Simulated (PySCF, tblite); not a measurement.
**C₅H₇BrSi: geometry, infrared bands and NMR shifts**

Wanted: the infrared bands and NMR shifts of C₅H₇BrSi (`CC#C[Si@@H]1C[C@@H]1Br`), by calculation.

The runs use tblite 0.8.0 and PySCF 2.14.0, with density-fitted response routines of our own; the level of theory stands in each step. All values are computed, except where a source is named. Atoms count from 0, in the outputs and in this text.

### Step 1. The starting structure

14 atoms, charge 0, multiplicity 1; geometry from: force field or distance geometry start.

Bonds of the start (Å): C0–C1 1.49, C1–C2 1.20, C2–Si3 1.83, Si3–C4 1.83, C4–C5 1.52, C5–Br6 1.95, C5–Si3 1.89, C0–H7 1.12, C0–H8 1.09, C0–H9 1.10, Si3–H10 1.46, C4–H11 1.09, C4–H12 1.13, C5–H13 1.09.

### Step 2. Relaxing the molecule with GFN2-xTB

Job settings and geometry (Å):

```
{"job": {"kind": "relax", "xc": "GFN2-xTB", "basis": "xTB"}, "charge": 0, "multiplicity": 1}
C      3.161300     0.844700    -0.080000
C      1.781000     0.360600    -0.370000
C      0.677200    -0.068300    -0.576300
Si    -1.014900    -0.672500    -0.915800
C     -2.434500     0.242900    -0.201500
C     -2.000900    -0.914100     0.681500
Br    -1.103400    -0.265600     2.288200
H      3.921200     0.065800    -0.342300
H      3.324400     1.712600    -0.714500
H      3.281600     1.022000     0.997800
H     -1.197800    -1.779900    -1.854800
H     -2.368700     1.271300     0.162000
H     -3.430000     0.005400    -0.679700
H     -2.597200    -1.825500     0.724900
```

The run is started by

```
> OMP_NUM_THREADS=1 python probes_run.py task.json out
```

One launch serves the whole session: the jobs run in the order shown.

Output:

```text
step      E/eV     max force
  0    -542.82495    2.462
  1    -542.94787    3.161
  2    -542.99596    2.171
  3    -543.07279    0.723
  4    -543.11804    0.508
  5    -543.14975    0.507
  6    -543.16429    0.285
  7    -543.17325    0.176
  8    -543.17806    0.180
  9    -543.18333    0.228
 10    -543.18866    0.188
 11    -543.19337    0.183
 12    -543.19640    0.133
 13    -543.19837    0.124
 14    -543.19989    0.090
 15    -543.20107    0.085
 16    -543.20187    0.069
 17    -543.20249    0.069
 18    -543.20304    0.054
 19    -543.20346    0.045
 20    -543.20373    0.040
 21    -543.20393    0.035
 22    -543.20416    0.041
 23    -543.20443    0.047
 24    -543.20469    0.044
 25    -543.20488    0.040
 26    -543.20503    0.028
 27    -543.20518    0.033
 28    -543.20536    0.034
 29    -543.20562    0.046
 30    -543.20597    0.058
 31    -543.20641    0.073
 32    -543.20690    0.065
 33    -543.20733    0.063
 34    -543.20770    0.056
 35    -543.20804    0.051
 36    -543.20838    0.048
 37    -543.20865    0.035
 38    -543.20884    0.030
 39    -543.20900    0.037
 40    -543.20922    0.043
 41    -543.20946    0.041
 42    -543.20968    0.036
 43    -543.20986    0.035
 44    -543.21002    0.030
 45    -543.21019    0.029
 46    -543.21033    0.029
 47    -543.21044    0.029
 48    -543.21054    0.025
 49    -543.21066    0.026
 50    -543.21078    0.033
 51    -543.21091    0.031
 52    -543.21102    0.027
 53    -543.21110    0.022
 54    -543.21116    0.018
 55    -543.21119    0.017
 56    -543.21122    0.015
 57    -543.21126    0.018
 58    -543.21129    0.019
 59    -543.21132    0.012
 60    -543.21133    0.008
```

Step by step: (not every step is listed)

| step | energy from step 0 (eV) | largest force (eV/Å) |
| --- | --- | --- |
| 0 | 0.0000 | 2.4620 |
| 1 | -0.1229 | 3.1607 |
| 2 | -0.1710 | 2.1708 |
| 3 | -0.2478 | 0.7226 |
| 4 | -0.2931 | 0.5075 |
| 5 | -0.3248 | 0.5074 |
| 6 | -0.3393 | 0.2852 |
| 7 | -0.3483 | 0.1761 |
| 8 | -0.3531 | 0.1798 |
| 12 | -0.3715 | 0.1331 |
| 16 | -0.3769 | 0.0694 |
| 20 | -0.3788 | 0.0396 |
| 24 | -0.3797 | 0.0445 |
| 28 | -0.3804 | 0.0343 |
| 32 | -0.3820 | 0.0653 |
| 36 | -0.3834 | 0.0478 |
| 40 | -0.3843 | 0.0433 |
| 44 | -0.3851 | 0.0297 |
| 48 | -0.3856 | 0.0247 |
| 52 | -0.3861 | 0.0269 |
| 55 | -0.3862 | 0.0166 |
| 56 | -0.3863 | 0.0146 |
| 57 | -0.3863 | 0.0182 |
| 58 | -0.3863 | 0.0187 |
| 59 | -0.3864 | 0.0116 |
| 60 | -0.3864 | 0.0079 |

Close pairs (by a distance rule), those that changed most:

```csv
bond,before (Å),after (Å),change (Å)
Si3–C4,1.834,1.888,+0.054
C0–C1,1.491,1.441,-0.050
C4–H12,1.130,1.083,-0.047
C0–H7,1.119,1.090,-0.030
Si3–H10,1.463,1.450,-0.013
C4–H11,1.093,1.082,-0.011
C4–C5,1.519,1.529,+0.010
C0–H9,1.099,1.090,-0.009
```

The end geometry stands in the next job.

### Step 3. Vibrational analysis with GFN2-xTB

Job settings and geometry (Å):

```
{"job": {"kind": "ir", "xc": "GFN2-xTB", "basis": "xTB"}, "charge": 0, "multiplicity": 1}
C      3.133610     0.866860    -0.121559
C      1.825996     0.326990    -0.396161
C      0.730993    -0.124365    -0.627684
Si    -0.941309    -0.810697    -0.883169
C     -2.376793     0.229879    -0.233248
C     -2.005432    -0.933604     0.686510
Br    -1.310557    -0.463922     2.445496
H      3.899356     0.135604    -0.379290
H      3.295299     1.773213    -0.704764
H      3.214304     1.105539     0.938627
H     -1.170575    -1.805012    -1.913910
H     -2.168128     1.218488     0.153506
H     -3.368350     0.179900    -0.665612
H     -2.759093    -1.699343     0.820632
```

Output:

```text
mode    cm-1     km/mol
  1      21.6      0.02
  2      34.3      1.50
  3      80.7      0.98
  4     133.3      0.46
  5     203.0     12.20
  6     241.1     23.49
  7     288.1      7.14
  8     311.8      2.33
  9     316.6      5.87
 10     452.7     51.67
 11     507.8     27.43
 12     550.0     22.79
 13     592.2     98.75
 14     673.1     70.03
 15     730.1     29.58
 16     755.7     69.51
 17     917.8     45.28
 18    1010.6      9.48
 19    1012.7      6.60
 20    1031.3     52.90
 21    1062.4      8.58
 22    1091.6     12.07
 23    1132.2      6.92
 24    1205.4     29.69
 25    1380.2      6.11
 26    1428.8      8.73
 27    1440.2      7.43
 28    1440.8      7.99
 29    2313.9    229.16
 30    2363.3    342.70
 31    3005.1     13.49
 32    3007.6     15.43
 33    3012.8     11.45
 34    3020.0     18.46
 35    3044.0     21.93
 36    3066.4     21.13
```

The strongest bands and the atoms that carry them (share of the mass-weighted mode):

```csv
cm⁻¹,km/mol,atoms
453,51.7,"H10 65 %, C5 18 %"
592,98.8,H10 60 %
673,70.0,"C5 24 %, H12 24 %, C4 15 %, H13 13 %"
756,69.5,"Si3 36 %, C5 27 %, C4 16 %"
918,45.3,"H13 47 %, H12 22 %, C5 17 %, H11 11 %"
1031,52.9,"H13 26 %, H11 23 %, C4 23 %, C5 14 %"
2314,229.2,"C1 53 %, C2 46 %"
2363,342.7,H10 96 %
```

### Step 4. Shielding tensors: PBE0/pcSseg-1

Settings changed since step 3:

```diff
@@ -1,2 +1,2 @@
-{"job": {"kind": "ir", "xc": "GFN2-xTB", "basis": "xTB"}, "charge": 0, "multiplicity": 1}
+{"job": {"kind": "nmr", "xc": "PBE0", "basis": "pcSseg-1"}, "charge": 0, "multiplicity": 1}
 C      3.133610     0.866860    -0.121559
```

Method: GIAO PBE0/pcSseg-1 NMR shielding, non-relativistic, gas phase.

Output:

```text
coarse grid: 56952 points
cycle   1  E = -3057.2766612569  dE = -4.076e-01  |g| = 7.955e-01  |ddm| = 3.828e+00
cycle   2  E = -3057.2704057304  dE =  6.256e-03  |g| = 5.690e-01  |ddm| = 1.126e+00
cycle   3  E = -3057.3219666221  dE = -5.156e-02  |g| = 2.280e-01  |ddm| = 7.264e-01
cycle   4  E = -3057.3327679757  dE = -1.080e-02  |g| = 1.003e-01  |ddm| = 2.399e-01
cycle   5  E = -3057.3352764188  dE = -2.508e-03  |g| = 2.112e-02  |ddm| = 9.205e-02
cycle   6  E = -3057.3353750335  dE = -9.861e-05  |g| = 6.552e-03  |ddm| = 2.278e-02
cycle   7  E = -3057.3353864367  dE = -1.140e-05  |g| = 1.713e-03  |ddm| = 7.982e-03
cycle   8  E = -3057.3353870726  dE = -6.359e-07  |g| = 5.647e-04  |ddm| = 1.966e-03
final grid: 118648 points
cycle   9  E = -3057.3353970741  dE =  7.415e-08  |g| = 8.280e-04  |ddm| = 1.872e-03
cycle  10  E = -3057.3353967811  dE =  2.930e-07  |g| = 1.360e-03  |ddm| = 1.861e-03
cycle  11  E = -3057.3353972374  dE = -4.563e-07  |g| = 2.044e-04  |ddm| = 1.173e-03
cycle  12  E = -3057.3353972477  dE = -1.028e-08  |g| = 3.197e-05  |ddm| = 1.712e-04
cycle  13  E = -3057.3353972479  dE = -2.583e-10  |g| = 5.903e-06  |ddm| = 3.238e-05
converged SCF energy = -3057.3353972479

GIAO shielding tensors (ppm)
atom      isotropic    diamagn.    paramagn.     s11        s22        s33       span
  0 C      180.983     251.051     -70.068    171.538    172.303    199.109     27.571
  1 C       73.282     273.794    -200.512    -32.894    -27.349    280.089    312.983
  2 C      109.120     255.462    -146.343     27.352     32.042    267.964    240.612
  3 Si     485.903     882.059    -396.156    384.079    389.169    684.462    300.383
  4 C      172.275     256.538     -84.263    139.576    176.891    200.359     60.783
  5 C      153.238     255.358    -102.119    106.256    142.276    211.183    104.927
  6 Br    2211.273    3123.588    -912.315   1576.108   2025.847   3031.862   1455.754
  7 H       29.603      26.222       3.381     24.527     27.649     36.634     12.107
  8 H       29.616      27.183       2.434     24.479     27.711     36.659     12.180
  9 H       29.548      29.307       0.242     24.052     28.651     35.941     11.889
 10 H       28.220      28.534      -0.314     22.215     25.654     36.790     14.575
 11 H       30.618      32.082      -1.464     25.726     29.292     36.835     11.110
 12 H       30.356      29.947       0.409     24.820     26.167     40.080     15.260
 13 H       28.471      30.967      -2.496     20.655     27.354     37.406     16.751
```

It took 55 s on 1 thread of Arm Neoverse N1, shared host; peak memory 0.88 GiB.

Shifts follow as δ = σ(reference) − σ, with reference shieldings (ppm) from runs at the same level and on the same kind of geometry: 1H TMS 31.72, 13C TMS 186.9, 29Si TMS 349.2, 79Br HBr 2622. The references are single molecules in the gas phase. Atoms listed in one row are averaged.

```csv
atoms,environment,σ (ppm),δ (ppm),δ scaled to CDCl3
C1,alkyne carbon,73.3,113.6,109.0
C2,alkyne carbon,109.1,77.8,74.0
C5,three-membered-ring carbon bearing a halogen,153.2,33.7,16.1
C4,three-membered-ring carbon,172.3,14.6,12.4
C0,propargylic methyl carbon,181.0,5.9,3.9
H10,"hydrogen on a silicon bonded to 3 C, in a 3-membered ring",28.22,3.50,–
H13,hydrogen on a three-membered-ring carbon bearing a halogen,28.47,3.25,3.17
"H7, H8, H9",hydrogen on a propargylic methyl carbon,29.59,2.13,2.11
H12,hydrogen on a three-membered-ring carbon,30.36,1.36,1.39
H11,hydrogen on a three-membered-ring carbon,30.62,1.10,1.14
Si3,"silicon bonded to 3 C, H, in a 3-membered ring",485.9,-136.7,–
Br6,bromine bonded to C,2211,411,–
```

The scaled column applies a straight-line fit of computed shieldings to shifts measured in CDCl3, with any fitted terms for Cl, Br or S neighbours (root-mean-square error 0.16 ppm for H, 1.9 ppm for C).

Charges from the same density, by scheme (e):

| atoms | Mulliken | IAO | Hirshfeld | ESP fit |
| --- | --- | --- | --- | --- |
| C0 | -0.16 | -0.44 | -0.09 | -0.58 |
| C1 | -0.08 | 0.03 | -0.01 | 0.25 |
| C2 | -0.43 | -0.38 | -0.19 | -0.36 |
| Si3 | 0.71 | 0.83 | 0.34 | 0.33 |
| C4 | -0.41 | -0.52 | -0.17 | -0.42 |
| C5 | -0.41 | -0.41 | -0.11 | -0.38 |
| Br6 | -0.13 | -0.06 | -0.07 | -0.08 |

Mayer bond orders: C0–C1 1.18, C1–C2 2.47, C2–Si3 1.08, Si3–C4 0.94, C4–C5 0.86, C5–Br6 0.99, C5–Si3 0.83.

Ring of atoms Si3, C4, C5: NICS(0) -24.2, NICS(1) -7.7, NICS(1)zz -14.3 ppm (means of both faces; NICS(1) differs between them: -8.7 and -6.6).

The two faces differ (NICS(1)zz -10.3 and -18.3 ppm).

In rings of three or four atoms NICS is ruled by the nearby σ bonds, so it says little on aromaticity.

### Step 5. Results

| quantity | value |
| --- | --- |
| strongest single infrared mode (GFN2-xTB) | 2363 cm⁻¹, 343 km/mol |
| zero-point energy (GFN2-xTB) | 61.3 kcal/mol |
| 13C shifts against TMS (PBE0/pcSseg-1) | 113.6, 77.8, 33.7, 14.6, 5.9 ppm |
| 1H shifts against TMS (PBE0/pcSseg-1, means over atoms taken as alike) | 3.50, 3.25, 2.13, 1.36, 1.10 ppm |
| 29Si shifts against TMS (PBE0/pcSseg-1) | -136.7 ppm |
| 79Br shifts against HBr (PBE0/pcSseg-1) | 411 ppm |

Relaxing lowered the energy by 0.386 eV in 60 steps; the close pair that moved most is Si3–C4, from 1.834 to 1.888 Å. No mode is imaginary among the 36: a minimum at this level. The strongest single mode, at 2363 cm⁻¹, moves mainly H10. GFN2-xTB is a fitted tight-binding method: band positions and strengths are rough. Its intensities can rank the bands wrongly. C5 stands next to heavy halogen, whose spin-orbit shielding this run leaves out, so the computed shift lies too far downfield, most of all for carbon beside Br or I. At PBE0/pcSseg-1: The largest span, 1456 ppm, is at Br6, where the paramagnetic term is -912 ppm. Spin-orbit coupling is left out, which matters for shieldings and couplings at and beside the heavy atoms.
